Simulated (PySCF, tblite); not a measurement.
# C₆H₆S: changes of charge, part 3 of 4

tblite 0.8.0 and PySCF 2.14.0. Atoms count from 0.

## Step 21: Changes of charge: wB97X-D3(BJ)/6-31G*

This step combines the energies above: geometries from PBE0-D3(BJ)/def2-SVP, zero-point and thermal terms from PBE0-D3(BJ)/def2-SVP.

Job settings and geometry (Å):

```
{"job": {"kind": "rx", "dirs": [1], "geom": {"xc": "PBE0", "basis": "def2-SVP", "d3": "d3bj", "grid": 1}, "hess": 1, "level": {"xc": "wB97X", "basis": "6-31G*", "d3": "d3bj"}}, "charge": 0, "multiplicity": 1}
S      2.814851    -0.370816    -0.328683
C      1.073652    -0.153151    -0.128737
C      0.269740    -1.300928    -0.133370
C     -1.108858    -1.189399     0.020654
C     -1.706151     0.060523     0.180544
C     -0.906733     1.202115     0.185219
C      0.474057     1.101620     0.032197
H      3.144763     0.935692    -0.271360
H      0.728106    -2.285096    -0.258675
H     -1.722541    -2.093501     0.014933
H     -2.788250     0.144078     0.300923
H     -1.359841     2.188689     0.309714
H      1.087758     2.005832     0.038388
```

Output (the driver's rows laid out field by field):

```text
ionisation and electron attachment, wB97X-D3(BJ)/6-31G* // PBE0-D3(BJ)/def2-SVP

row 1
  change                  oxidation
  charge                  1
  multiplicity            2
  vertical_ev             8.295
  vertical_s2             0.778
  formula                 C6H6S
  smiles                  S[C]1C=CC=C[CH+]1
  kept                    yes
  pieces                  1
  point_group             Cs
  adiabatic_electronic_ev 8.1536
  adiabatic_ev            8.1599
  free_energy_ev          8.1526
  s2                      0.781
  bonds_moved             0 1 1.766 1.703; 1 2 1.401 1.429; 1 6 1.4 1.425; 4 5 1.394 1.412
  spin_on                 0 S 0.425; 4 C 0.335; 2 C 0.161; 6 C 0.135
  charge_moved            0 S 0.376; 4 C 0.133
  vertical_back_ev        8.0115
  relaxation_parent_ev    0.1422
  relaxation_ion_ev       0.1413
  reorganisation_ev       0.2835
```

Wall time 33 s (1 thread of Arm Neoverse V2, shared host); peak memory 0.69 GiB.

Energy taken up on oxidation, or given off on reduction (eV; adiabatic with zero-point energy):

```csv
change,product,vertical,adiabatic,free energy,reorganisation,⟨S²⟩
oxidation (multiplicity 2),S[C]1C=CC=C[CH+]1,8.29,8.16,8.15,0.28,0.78
```

On oxidation to multiplicity 2 charge changes most on S0 (+0.38 e), C4 (+0.13 e); the spin sits on S0 (0.42), C4 (0.34), C2 (0.16); the bond S0–C1 goes from 1.766 to 1.703 Å.

## Step 22: Single point (C₆H₆S): HSE06/ma-def2-TZVP

Geometry: PBE0-D3(BJ)/def2-SVP.

Settings changed since step 21:

```diff
@@ -1,2 +1,2 @@
-{"job": {"kind": "rx", "dirs": [1], "geom": {"xc": "PBE0", "basis": "def2-SVP", "d3": "d3bj", "grid": 1}, "hess": 1, "level": {"xc": "wB97X", "basis": "6-31G*", "d3": "d3bj"}}, "charge": 0, "multiplicity": 1}
+{"job": {"kind": "sp", "xc": "HSE06", "basis": "ma-def2-TZVP", "grid": 4, "scf": {"damp": 0.5}}, "charge": 0, "multiplicity": 1}
 S      2.814851    -0.370816    -0.328683
```

The program printed:

```text
damping 0.50 in the first 6 cycles
final grid: 294592 points
cycle   1  E = -630.1106343891  dE =  1.041e+00  |g| = 3.790e-01  |ddm| = 4.147e+00
cycle   2  E = -630.1480032243  dE = -3.737e-02  |g| = 1.123e-01  |ddm| = 5.150e-01
cycle   3  E = -630.1506388336  dE = -2.636e-03  |g| = 5.090e-02  |ddm| = 1.957e-01
cycle   4  E = -630.1511114249  dE = -4.726e-04  |g| = 2.563e-02  |ddm| = 8.051e-02
cycle   5  E = -630.1512361126  dE = -1.247e-04  |g| = 1.419e-02  |ddm| = 4.337e-02
cycle   6  E = -630.1511375883  dE =  9.852e-05  |g| = 2.328e-02  |ddm| = 4.818e-02
cycle   7  E = -630.1505172085  dE =  6.204e-04  |g| = 5.177e-02  |ddm| = 7.728e-02
cycle   8  E = -630.1512943713  dE = -7.772e-04  |g| = 7.640e-04  |ddm| = 5.376e-02
cycle   9  E = -630.1512945272  dE = -1.559e-07  |g| = 2.725e-04  |ddm| = 1.277e-03
cycle  10  E = -630.1512945448  dE = -1.764e-08  |g| = 1.173e-04  |ddm| = 3.557e-04
cycle  11  E = -630.1512945486  dE = -3.819e-09  |g| = 2.688e-05  |ddm| = 1.310e-04
converged SCF energy = -630.1512945486
```

Run time: 72 s. Hardware: 1 thread of Arm Neoverse V2, shared host; peak memory 1.3 GiB.

## Step 23: Single point (C6H6S+ (doublet)): HSE06/ma-def2-TZVP

Geometry: PBE0-D3(BJ)/def2-SVP, that of another charge or spin state.

Settings changed since step 22:

```diff
@@ -1,2 +1,2 @@
-{"job": {"kind": "sp", "xc": "HSE06", "basis": "ma-def2-TZVP", "grid": 4, "scf": {"damp": 0.5}}, "charge": 0, "multiplicity": 1}
+{"job": {"kind": "sp", "xc": "HSE06", "basis": "ma-def2-TZVP", "grid": 4, "scf": {"damp": 0.5}}, "charge": 1, "multiplicity": 2}
 S      2.814851    -0.370816    -0.328683
```

The program printed:

```text
damping 0.50 in the first 6 cycles
final grid: 294592 points
cycle   1  E = -629.8150231102  dE =  1.337e+00  |g| = 2.425e-01  |ddm| = 2.934e+00
cycle   2  E = -629.8327542401  dE = -1.773e-02  |g| = 1.530e-01  |ddm| = 4.572e-01
cycle   3  E = -629.8393213019  dE = -6.567e-03  |g| = 1.300e-01  |ddm| = 2.876e-01
cycle   4  E = -629.8435887225  dE = -4.267e-03  |g| = 9.978e-02  |ddm| = 2.311e-01
cycle   5  E = -629.8464301700  dE = -2.841e-03  |g| = 7.994e-02  |ddm| = 1.701e-01
cycle   6  E = -629.8235720346  dE =  2.286e-02  |g| = 2.008e-01  |ddm| = 2.688e-01
cycle   7  E = -629.6984136599  dE =  1.252e-01  |g| = 4.829e-01  |ddm| = 6.366e-01
cycle   8  E = -629.8505115330  dE = -1.521e-01  |g| = 1.713e-02  |ddm| = 4.417e-01
cycle   9  E = -629.8506220893  dE = -1.106e-04  |g| = 1.426e-02  |ddm| = 3.257e-02
cycle  10  E = -629.8507264013  dE = -1.043e-04  |g| = 3.613e-03  |ddm| = 1.613e-02
cycle  11  E = -629.8507361971  dE = -9.796e-06  |g| = 2.100e-03  |ddm| = 4.620e-03
cycle  12  E = -629.8507449272  dE = -8.730e-06  |g| = 9.249e-04  |ddm| = 5.296e-03
cycle  13  E = -629.8507470594  dE = -2.132e-06  |g| = 5.148e-04  |ddm| = 3.361e-03
cycle  14  E = -629.8507473808  dE = -3.214e-07  |g| = 3.513e-04  |ddm| = 1.198e-03
cycle  15  E = -629.8507474588  dE = -7.801e-08  |g| = 1.263e-04  |ddm| = 5.818e-04
cycle  16  E = -629.8507474731  dE = -1.433e-08  |g| = 4.187e-05  |ddm| = 2.564e-04
cycle  17  E = -629.8507474748  dE = -1.683e-09  |g| = 2.695e-05  |ddm| = 1.113e-04
converged SCF energy = -629.8507474748
```

Run time: 2.5 min. Hardware: 1 thread of Arm Neoverse V2, shared host; peak memory 1.3 GiB.

## Step 24: Single point (C6H6S): HSE06/ma-def2-TZVP

Geometry: PBE0-D3(BJ)/def2-SVP, that of another charge or spin state.

Job settings and geometry (Å):

```
{"job": {"kind": "sp", "xc": "HSE06", "basis": "ma-def2-TZVP", "grid": 4, "scf": {"damp": 0.5}}, "charge": 0, "multiplicity": 1}
S      2.738624    -0.378676    -0.391361
C      1.067678    -0.148131    -0.156856
C      0.261365    -1.327692    -0.146864
C     -1.097965    -1.212887     0.037684
C     -1.677018     0.059032     0.213921
C     -0.884589     1.227346     0.204740
C      0.475901     1.136344     0.021941
H      3.122384     0.921515    -0.337862
H      0.726797    -2.307118    -0.285035
H     -1.726376    -2.105652     0.047649
H     -2.756868     0.143995     0.360374
H     -1.353290     2.203817     0.343265
H      1.096768     2.035298     0.013703
```

The program printed:

```text
damping 0.50 in the first 6 cycles
final grid: 294592 points
cycle   1  E = -630.1055964614  dE =  1.048e+00  |g| = 3.790e-01  |ddm| = 3.949e+00
cycle   2  E = -630.1431375767  dE = -3.754e-02  |g| = 1.175e-01  |ddm| = 5.167e-01
cycle   3  E = -630.1460410366  dE = -2.903e-03  |g| = 5.591e-02  |ddm| = 2.105e-01
cycle   4  E = -630.1466156786  dE = -5.746e-04  |g| = 2.956e-02  |ddm| = 8.880e-02
cycle   5  E = -630.1467803434  dE = -1.647e-04  |g| = 1.708e-02  |ddm| = 4.917e-02
cycle   6  E = -630.1465695133  dE =  2.108e-04  |g| = 3.180e-02  |ddm| = 5.839e-02
cycle   7  E = -630.1453742954  dE =  1.195e-03  |g| = 7.131e-02  |ddm| = 1.072e-01
cycle   8  E = -630.1468658739  dE = -1.492e-03  |g| = 9.344e-04  |ddm| = 7.448e-02
cycle   9  E = -630.1468660962  dE = -2.224e-07  |g| = 3.384e-04  |ddm| = 1.528e-03
cycle  10  E = -630.1468661109  dE = -1.468e-08  |g| = 1.521e-04  |ddm| = 4.222e-04
cycle  11  E = -630.1468661121  dE = -1.200e-09  |g| = 2.643e-05  |ddm| = 1.672e-04
converged SCF energy = -630.1468661121
```

Run time: 73 s. Hardware: 1 thread of Arm Neoverse V2, shared host; peak memory 1.3 GiB.

## Step 25: Single point (C6H6S+ (doublet), S[C]1C=CC=C[CH+]1): HSE06/ma-def2-TZVP

Geometry: PBE0-D3(BJ)/def2-SVP.

Settings changed since step 24:

```diff
@@ -1,2 +1,2 @@
-{"job": {"kind": "sp", "xc": "HSE06", "basis": "ma-def2-TZVP", "grid": 4, "scf": {"damp": 0.5}}, "charge": 0, "multiplicity": 1}
+{"job": {"kind": "sp", "xc": "HSE06", "basis": "ma-def2-TZVP", "grid": 4, "scf": {"damp": 0.5}}, "charge": 1, "multiplicity": 2}
 S      2.738624    -0.378676    -0.391361
```

The program printed:

```text
damping 0.50 in the first 6 cycles
final grid: 294592 points
cycle   1  E = -629.8233249841  dE =  1.330e+00  |g| = 2.283e-01  |ddm| = 2.792e+00
cycle   2  E = -629.8423917518  dE = -1.907e-02  |g| = 1.285e-01  |ddm| = 4.306e-01
cycle   3  E = -629.8482142715  dE = -5.823e-03  |g| = 9.891e-02  |ddm| = 2.284e-01
cycle   4  E = -629.8512741274  dE = -3.060e-03  |g| = 7.061e-02  |ddm| = 1.731e-01
cycle   5  E = -629.8529650475  dE = -1.691e-03  |g| = 5.290e-02  |ddm| = 1.120e-01
cycle   6  E = -629.8445700621  dE =  8.395e-03  |g| = 1.256e-01  |ddm| = 1.709e-01
cycle   7  E = -629.7981020090  dE =  4.647e-02  |g| = 2.985e-01  |ddm| = 3.831e-01
cycle   8  E = -629.8548426674  dE = -5.674e-02  |g| = 6.499e-03  |ddm| = 2.661e-01
cycle   9  E = -629.8548562983  dE = -1.363e-05  |g| = 6.922e-03  |ddm| = 1.544e-02
cycle  10  E = -629.8548844844  dE = -2.819e-05  |g| = 1.680e-03  |ddm| = 8.333e-03
cycle  11  E = -629.8548885374  dE = -4.053e-06  |g| = 1.270e-03  |ddm| = 2.866e-03
cycle  12  E = -629.8548921289  dE = -3.591e-06  |g| = 4.126e-04  |ddm| = 3.797e-03
cycle  13  E = -629.8548924495  dE = -3.206e-07  |g| = 2.200e-04  |ddm| = 1.450e-03
cycle  14  E = -629.8548924793  dE = -2.980e-08  |g| = 1.440e-04  |ddm| = 4.599e-04
cycle  15  E = -629.8548924882  dE = -8.942e-09  |g| = 4.830e-05  |ddm| = 2.275e-04
converged SCF energy = -629.8548924882
```

Run time: 2.6 min. Hardware: 1 thread of Arm Neoverse V2, shared host; peak memory 1.3 GiB.

## Step 26: Single point (C₆H₆S): HSE06/ma-def2-TZVP in acetonitrile

Geometry: PBE0-D3(BJ)/def2-SVP.

Job settings and geometry (Å):

```
{"job": {"kind": "sp", "xc": "HSE06", "basis": "ma-def2-TZVP", "grid": 4, "solvent": "acetonitrile", "scf": {"damp": 0.5}}, "charge": 0, "multiplicity": 1}
S      2.814851    -0.370816    -0.328683
C      1.073652    -0.153151    -0.128737
C      0.269740    -1.300928    -0.133370
C     -1.108858    -1.189399     0.020654
C     -1.706151     0.060523     0.180544
C     -0.906733     1.202115     0.185219
C      0.474057     1.101620     0.032197
H      3.144763     0.935692    -0.271360
H      0.728106    -2.285096    -0.258675
H     -1.722541    -2.093501     0.014933
H     -2.788250     0.144078     0.300923
H     -1.359841     2.188689     0.309714
H      1.087758     2.005832     0.038388
```

The program printed:

```text
damping 0.50 in the first 6 cycles
final grid: 294592 points
cycle   1  E = -630.1221723274  dE =  1.030e+00  |g| = 3.605e-01  |ddm| = 4.137e+00
cycle   2  E = -630.1560745955  dE = -3.390e-02  |g| = 1.000e-01  |ddm| = 4.593e-01
cycle   3  E = -630.1581028317  dE = -2.028e-03  |g| = 4.482e-02  |ddm| = 2.105e-01
cycle   4  E = -630.1584766784  dE = -3.738e-04  |g| = 2.161e-02  |ddm| = 1.031e-01
cycle   5  E = -630.1585710390  dE = -9.436e-05  |g| = 1.077e-02  |ddm| = 5.712e-02
cycle   6  E = -630.1585849690  dE = -1.393e-05  |g| = 8.868e-03  |ddm| = 5.908e-02
cycle   7  E = -630.1585233355  dE =  6.163e-05  |g| = 1.729e-02  |ddm| = 2.320e-02
cycle   8  E = -630.1586069653  dE = -8.363e-05  |g| = 2.115e-04  |ddm| = 1.468e-02
cycle   9  E = -630.1586069691  dE = -3.796e-09  |g| = 1.481e-04  |ddm| = 5.478e-04
cycle  10  E = -630.1586069743  dE = -5.282e-09  |g| = 3.454e-05  |ddm| = 1.907e-04
converged SCF energy = -630.1586069743
```

Run time: 54 s. Hardware: 1 thread of Arm Neoverse V2, shared host; peak memory 1.6 GiB.

## Step 27: Single point (C6H6S+ (doublet), S[C]1C=CC=C[CH+]1): HSE06/ma-def2-TZVP in acetonitrile

Geometry: PBE0-D3(BJ)/def2-SVP.

Job settings and geometry (Å):

```
{"job": {"kind": "sp", "xc": "HSE06", "basis": "ma-def2-TZVP", "grid": 4, "solvent": "acetonitrile", "scf": {"damp": 0.5}}, "charge": 1, "multiplicity": 2}
S      2.738624    -0.378676    -0.391361
C      1.067678    -0.148131    -0.156856
C      0.261365    -1.327692    -0.146864
C     -1.097965    -1.212887     0.037684
C     -1.677018     0.059032     0.213921
C     -0.884589     1.227346     0.204740
C      0.475901     1.136344     0.021941
H      3.122384     0.921515    -0.337862
H      0.726797    -2.307118    -0.285035
H     -1.726376    -2.105652     0.047649
H     -2.756868     0.143995     0.360374
H     -1.353290     2.203817     0.343265
H      1.096768     2.035298     0.013703
```

The program printed:

```text
damping 0.50 in the first 6 cycles
final grid: 294592 points
cycle   1  E = -629.9130907589  dE =  1.241e+00  |g| = 2.143e-01  |ddm| = 2.784e+00
cycle   2  E = -629.9338082050  dE = -2.072e-02  |g| = 8.628e-02  |ddm| = 3.228e-01
cycle   3  E = -629.9377129787  dE = -3.905e-03  |g| = 4.608e-02  |ddm| = 1.422e-01
cycle   4  E = -629.9387737423  dE = -1.061e-03  |g| = 2.333e-02  |ddm| = 7.303e-02
cycle   5  E = -629.9391154763  dE = -3.417e-04  |g| = 1.354e-02  |ddm| = 3.775e-02
cycle   6  E = -629.9391559431  dE = -4.047e-05  |g| = 1.676e-02  |ddm| = 4.288e-02
cycle   7  E = -629.9387136870  dE =  4.423e-04  |g| = 3.325e-02  |ddm| = 4.013e-02
cycle   8  E = -629.9393566635  dE = -6.430e-04  |g| = 2.133e-03  |ddm| = 2.598e-02
cycle   9  E = -629.9393653006  dE = -8.637e-06  |g| = 2.367e-03  |ddm| = 5.935e-03
cycle  10  E = -629.9393726274  dE = -7.327e-06  |g| = 4.103e-04  |ddm| = 5.017e-03
cycle  11  E = -629.9393732218  dE = -5.944e-07  |g| = 3.108e-04  |ddm| = 1.844e-03
cycle  12  E = -629.9393733084  dE = -8.660e-08  |g| = 8.306e-05  |ddm| = 5.226e-04
cycle  13  E = -629.9393733160  dE = -7.613e-09  |g| = 3.021e-05  |ddm| = 2.004e-04
converged SCF energy = -629.9393733160
```

Wall time 2 min (1 thread of Arm Neoverse V2, shared host); peak memory 1.6 GiB.

## Step 28: Changes of charge: HSE06/ma-def2-TZVP

This step combines the energies above: geometries from PBE0-D3(BJ)/def2-SVP, zero-point and thermal terms from PBE0-D3(BJ)/def2-SVP.

Job settings and geometry (Å):

```
{"job": {"kind": "rx", "dirs": [1], "geom": {"xc": "PBE0", "basis": "def2-SVP", "d3": "d3bj", "grid": 1}, "hess": 1, "level": {"xc": "HSE06", "basis": "ma-def2-TZVP", "grid": 4, "scf": {"damp": 0.5}, "solvents": ["acetonitrile"]}}, "charge": 0, "multiplicity": 1}
S      2.814851    -0.370816    -0.328683
C      1.073652    -0.153151    -0.128737
C      0.269740    -1.300928    -0.133370
C     -1.108858    -1.189399     0.020654
C     -1.706151     0.060523     0.180544
C     -0.906733     1.202115     0.185219
C      0.474057     1.101620     0.032197
H      3.144763     0.935692    -0.271360
H      0.728106    -2.285096    -0.258675
H     -1.722541    -2.093501     0.014933
H     -2.788250     0.144078     0.300923
H     -1.359841     2.188689     0.309714
H      1.087758     2.005832     0.038388
```

Output (the driver's rows laid out field by field):

```text
ionisation and electron attachment, HSE06/ma-def2-TZVP // PBE0-D3(BJ)/def2-SVP

row 1
  change                  oxidation
  charge                  1
  multiplicity            2
  vertical_ev             8.1783
  vertical_s2             0.767
  formula                 C6H6S
  smiles                  S[C]1C=CC=C[CH+]1
  kept                    yes
  pieces                  1
  point_group             Cs
  adiabatic_electronic_ev 8.0655
  adiabatic_ev            8.0718
  free_energy_ev          8.0644
  s2                      0.77
  bonds_moved             0 1 1.766 1.703; 1 2 1.401 1.429; 1 6 1.4 1.425; 4 5 1.394 1.412
  spin_on                 0 S 0.447; 4 C 0.322; 2 C 0.143; 6 C 0.124
  charge_moved            0 S 0.388; 4 C 0.132
  vertical_back_ev        7.945
  relaxation_parent_ev    0.1205
  relaxation_ion_ev       0.1128
  reorganisation_ev       0.2333
  solution                solvent acetonitrile, absolute_potential_v 5.9646, solvation_parent_kj -19.2, solvation_ion_kj -221.8
```

Wall time 10 min (1 thread of Arm Neoverse V2, shared host); peak memory 1.6 GiB.

Energy taken up on oxidation, or given off on reduction (eV; adiabatic with zero-point energy):

```csv
change,product,vertical,adiabatic,free energy,reorganisation,⟨S²⟩
oxidation (multiplicity 2),S[C]1C=CC=C[CH+]1,8.18,8.07,8.06,0.23,0.77
```

On oxidation to multiplicity 2 charge changes most on S0 (+0.39 e), C4 (+0.13 e); the spin sits on S0 (0.45), C4 (0.32), C2 (0.14); the bond S0–C1 goes from 1.766 to 1.703 Å; the absolute potential is 5.96 V in acetonitrile.

## Step 29: Single point (C6H6S): B3LYP-D3(BJ)/6-311+G**

Geometry: PBE0-D3(BJ)/def2-SVP.

Settings changed since step 28:

```diff
@@ -1,2 +1,2 @@
-{"job": {"kind": "rx", "dirs": [1], "geom": {"xc": "PBE0", "basis": "def2-SVP", "d3": "d3bj", "grid": 1}, "hess": 1, "level": {"xc": "HSE06", "basis": "ma-def2-TZVP", "grid": 4, "scf": {"damp": 0.5}, "solvents": ["acetonitrile"]}}, "charge": 0, "multiplicity": 1}
+{"job": {"kind": "sp", "xc": "B3LYP", "basis": "6-311+G**", "d3": "d3bj", "grid": 2}, "charge": 0, "multiplicity": 1}
 S      2.814851    -0.370816    -0.328683
```

The program printed:

```text
coarse grid: 11864 points
cycle   1  E = -630.5087578622  dE =  1.032e+00  |g| = 3.994e-01  |ddm| = 5.572e+00
cycle   2  E = -630.4885930776  dE =  2.016e-02  |g| = 4.793e-01  |ddm| = 2.180e+00
cycle   3  E = -630.5505665650  dE = -6.197e-02  |g| = 7.466e-02  |ddm| = 1.251e+00
cycle   4  E = -630.5513594124  dE = -7.928e-04  |g| = 5.612e-02  |ddm| = 2.701e-01
cycle   5  E = -630.5522139299  dE = -8.545e-04  |g| = 1.251e-02  |ddm| = 1.131e-01
cycle   6  E = -630.5522540238  dE = -4.009e-05  |g| = 3.422e-03  |ddm| = 5.196e-02
cycle   7  E = -630.5522562128  dE = -2.189e-06  |g| = 4.450e-04  |ddm| = 7.513e-03
final grid: 111232 points
cycle   8  E = -630.5496642071  dE = -2.403e-05  |g| = 4.987e-03  |ddm| = 1.950e-01
cycle   9  E = -630.5496590138  dE =  5.193e-06  |g| = 6.479e-03  |ddm| = 1.789e-02
cycle  10  E = -630.5496701922  dE = -1.118e-05  |g| = 7.441e-04  |ddm| = 1.464e-02
cycle  11  E = -630.5496703141  dE = -1.220e-07  |g| = 3.841e-04  |ddm| = 1.913e-03
cycle  12  E = -630.5496703552  dE = -4.111e-08  |g| = 6.223e-05  |ddm| = 8.015e-04
cycle  13  E = -630.5496703562  dE = -9.771e-10  |g| = 1.815e-05  |ddm| = 2.455e-04
converged SCF energy = -630.5496703562
```

Wall time 10 s (1 thread of Arm Neoverse V2, shared host); peak memory 0.92 GiB.

## Step 30: Single point (C₆H₆S+ (doublet)): B3LYP-D3(BJ)/6-311+G**

Geometry: PBE0-D3(BJ)/def2-SVP, that of another charge or spin state.

Settings changed since step 29:

```diff
@@ -1,2 +1,2 @@
-{"job": {"kind": "sp", "xc": "B3LYP", "basis": "6-311+G**", "d3": "d3bj", "grid": 2}, "charge": 0, "multiplicity": 1}
+{"job": {"kind": "sp", "xc": "B3LYP", "basis": "6-311+G**", "d3": "d3bj", "grid": 2}, "charge": 1, "multiplicity": 2}
 S      2.814851    -0.370816    -0.328683
```

The program printed:

```text
final grid: 111232 points
cycle   1  E = -630.2142544618  dE =  5.707e-03  |g| = 2.402e-01  |ddm| = 1.368e+00
cycle   2  E = -630.1550828853  dE =  5.917e-02  |g| = 3.907e-01  |ddm| = 1.287e+00
cycle   3  E = -630.2436359058  dE = -8.855e-02  |g| = 9.173e-02  |ddm| = 7.734e-01
cycle   4  E = -630.2482506290  dE = -4.615e-03  |g| = 1.290e-02  |ddm| = 1.361e-01
cycle   5  E = -630.2483315896  dE = -8.096e-05  |g| = 8.086e-03  |ddm| = 4.200e-02
cycle   6  E = -630.2483687931  dE = -3.720e-05  |g| = 2.596e-03  |ddm| = 1.598e-02
cycle   7  E = -630.2483750813  dE = -6.288e-06  |g| = 1.570e-03  |ddm| = 9.743e-03
cycle   8  E = -630.2483794023  dE = -4.321e-06  |g| = 7.542e-04  |ddm| = 6.215e-03
cycle   9  E = -630.2483805879  dE = -1.186e-06  |g| = 2.948e-04  |ddm| = 4.755e-03
cycle  10  E = -630.2483806847  dE = -9.677e-08  |g| = 2.267e-04  |ddm| = 1.158e-03
cycle  11  E = -630.2483807237  dE = -3.904e-08  |g| = 8.322e-05  |ddm| = 9.903e-04
cycle  12  E = -630.2483807285  dE = -4.811e-09  |g| = 3.497e-05  |ddm| = 4.748e-04
converged SCF energy = -630.2483807285
```

It took 21 s on 1 thread of Arm Neoverse V2, shared host; peak memory 0.95 GiB.

## Step 31: Single point (C6H6S): B3LYP-D3(BJ)/6-311+G**

Geometry: PBE0-D3(BJ)/def2-SVP, that of another charge or spin state.

Job settings and geometry (Å):

```
{"job": {"kind": "sp", "xc": "B3LYP", "basis": "6-311+G**", "d3": "d3bj", "grid": 2}, "charge": 0, "multiplicity": 1}
S      2.738624    -0.378676    -0.391361
C      1.067678    -0.148131    -0.156856
C      0.261365    -1.327692    -0.146864
C     -1.097965    -1.212887     0.037684
C     -1.677018     0.059032     0.213921
C     -0.884589     1.227346     0.204740
C      0.475901     1.136344     0.021941
H      3.122384     0.921515    -0.337862
H      0.726797    -2.307118    -0.285035
H     -1.726376    -2.105652     0.047649
H     -2.756868     0.143995     0.360374
H     -1.353290     2.203817     0.343265
H      1.096768     2.035298     0.013703
```

The program printed:

```text
coarse grid: 11864 points
cycle   1  E = -630.5027739038  dE =  1.040e+00  |g| = 3.999e-01  |ddm| = 5.490e+00
cycle   2  E = -630.4790343831  dE =  2.374e-02  |g| = 4.915e-01  |ddm| = 2.090e+00
cycle   3  E = -630.5448633952  dE = -6.583e-02  |g| = 8.300e-02  |ddm| = 1.229e+00
cycle   4  E = -630.5459595149  dE = -1.096e-03  |g| = 5.955e-02  |ddm| = 2.749e-01
cycle   5  E = -630.5469260779  dE = -9.666e-04  |g| = 1.253e-02  |ddm| = 1.189e-01
cycle   6  E = -630.5469659478  dE = -3.987e-05  |g| = 3.293e-03  |ddm| = 5.209e-02
cycle   7  E = -630.5469678887  dE = -1.941e-06  |g| = 5.633e-04  |ddm| = 6.854e-03
final grid: 111232 points
cycle   8  E = -630.5445522293  dE = -2.279e-05  |g| = 5.056e-03  |ddm| = 1.965e-01
cycle   9  E = -630.5445465388  dE =  5.690e-06  |g| = 6.654e-03  |ddm| = 1.956e-02
cycle  10  E = -630.5445583034  dE = -1.176e-05  |g| = 8.193e-04  |ddm| = 1.574e-02
cycle  11  E = -630.5445584583  dE = -1.549e-07  |g| = 4.063e-04  |ddm| = 1.933e-03
cycle  12  E = -630.5445585047  dE = -4.644e-08  |g| = 5.582e-05  |ddm| = 8.667e-04
cycle  13  E = -630.5445585054  dE = -7.304e-10  |g| = 2.069e-05  |ddm| = 2.498e-04
converged SCF energy = -630.5445585054
```

Run time: 10 s. Hardware: 1 thread of Arm Neoverse V2, shared host; peak memory 0.89 GiB.

[end of part 3 of 4]
